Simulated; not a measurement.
# MnCl2, rutile type: one geometry, two states

Aim: solve MnCl2, rutile type (a borrowed structure type, volume estimated) from each of its saved states, at one geometry and mesh, and see which is lowest and how they differ.

Program: an electronic-structure code. Level of theory: DFT, r2SCAN, plane waves, PAW. These are calculated values, not measurements.

### Step 1. The system as given

Symmetry: P4_2/mnm, No. 136, tetragonal system. The conventional cell has a = 6.031 Å, b = 6.031 Å, c = 3.964 Å, α = 90.00°, β = 90.00°, γ = 90.00°. Mn (site symmetry mmm) is surrounded by 6 Cl at 2.59 Å. Cl (site symmetry m2m) has 3 Mn at 2.59 Å as nearest neighbours.

In its conventional cell, by symmetry (the run takes the cell typed in the input):

```cif
data_structure
_symmetry_space_group_name_H-M 'P4_2/mnm'
_symmetry_Int_Tables_number 136
_cell_length_a 6.0309
_cell_length_b 6.0309
_cell_length_c 3.9644
_cell_angle_alpha 90.000
_cell_angle_beta 90.000
_cell_angle_gamma 90.000
_cell_volume 144.19
loop_
_atom_site_label
_atom_site_type_symbol
_atom_site_symmetry_multiplicity
_atom_site_Wyckoff_symbol
_atom_site_fract_x
_atom_site_fract_y
_atom_site_fract_z
_atom_site_occupancy
Mn1 Mn 2 a 0.00000 0.00000 0.00000 1
Cl1 Cl 4 f 0.30400 0.30400 0.00000 1
```

The states: A, Mn1 up, Mn2 up (collinear spin); B, Mn1 up, Mn2 down (collinear spin). Each run reads its own saved solution as saved_state.

### Step 2. State A: the run

Contents of input.yaml:

```yaml
crystal:
  lattice:
    - [6.03085215, 0.0, 0.0]
    - [0.0, 6.03085215, 0.0]
    - [0.0, 0.0, 3.96439078]
  atoms:
    - { symbol: Mn, position: [0.0, 0.0, 0.0], spin: 5.0 }
    - { symbol: Mn, position: [0.5, 0.5, 0.5], spin: 5.0 }
    - { symbol: Cl, position: [0.304, 0.304, 0.0] }
    - { symbol: Cl, position: [0.696, 0.696, 0.0] }
    - { symbol: Cl, position: [0.804, 0.196, 0.5] }
    - { symbol: Cl, position: [0.196, 0.804, 0.5] }
kpoints:
  mp_grid: { grid: [4, 4, 6], shift: [0, 0, 0] }
magnetization:
  spin_polarized: true
scf:
  occupations: { method: fermi_dirac }
  lower_state_search: "off"
  max_iter: 200
hamiltonian:
  pseudopotentials: { kind: paw }
  xc: r2scan
basis:
  ecutwfc: 500
  fft_grid_basis: typed
output:
  forces: true
  stress: true
  eigenvalues: true
  bader: true
  populations: true
  elf: true
  write_potential: true
  volumetric_format: npy
  dos:
    e_range: [-12, 8]
    de: 0.05
    projected: { site_lists: { Cl: [Cl], Mn: [Mn] } }
checkpoint:
  read: saved_state
```

### Step 4. State B: the run

Changes to input.yaml since step 2:

```diff
@@ -7,3 +7,3 @@
     - { symbol: Mn, position: [0.0, 0.0, 0.0], spin: 5.0 }
-    - { symbol: Mn, position: [0.5, 0.5, 0.5], spin: 5.0 }
+    - { symbol: Mn, position: [0.5, 0.5, 0.5], spin: -5.0 }
     - { symbol: Cl, position: [0.304, 0.304, 0.0] }
@@ -14,2 +14,16 @@
   mp_grid: { grid: [4, 4, 6], shift: [0, 0, 0] }
+  band_path:
+    path:
+      - [0.0, 0.0, 0.0]
+      - [0.0, 0.5, 0.0]
+      - [0.5, 0.5, 0.0]
+      - [0.0, 0.0, 0.0]
+      - [0.0, 0.0, 0.5]
+      - [0.0, 0.5, 0.5]
+      - [0.5, 0.5, 0.5]
+      - [0.0, 0.0, 0.5]
+      - [0.0, 0.5, 0.0]
+      - [0.0, 0.5, 0.5]
+      - [0.5, 0.5, 0.0]
+    npoints: 6
 magnetization:
```

(Steps that only read results are left out.)

What does the calculation give? Wanted: for each run, free energy; largest site moment; size of the net moment; gap; pressure; largest force.

The runs gave:

| state | free energy (meV/atom) | largest site moment (μB) | size of the net moment (μB/cell) | gap (eV) | pressure (GPa) | largest force (eV/Å) | SCF cycles |
| --- | --- | --- | --- | --- | --- | --- | --- |
| A | 11.9 | 4.53 | 10.00 | 2.82 | -2.8 | 0.04 | 8 |
| B | 0.0 | 4.50 | 0.00 | 3.31 | -3.3 | 0.02 | 9 |

State B wins by 11.9 meV per atom over A. Gaps that take in a band path and gaps read on the mesh alone aren't sampled alike. Every run converged, so convergence alone does not show that a state is the lowest.

Cost: of two timed runs behind this (inputs of 6 atoms), the shorter took 65 s of wall time and the longer 86 s, on one thread (processor not recorded). The program was a development build.
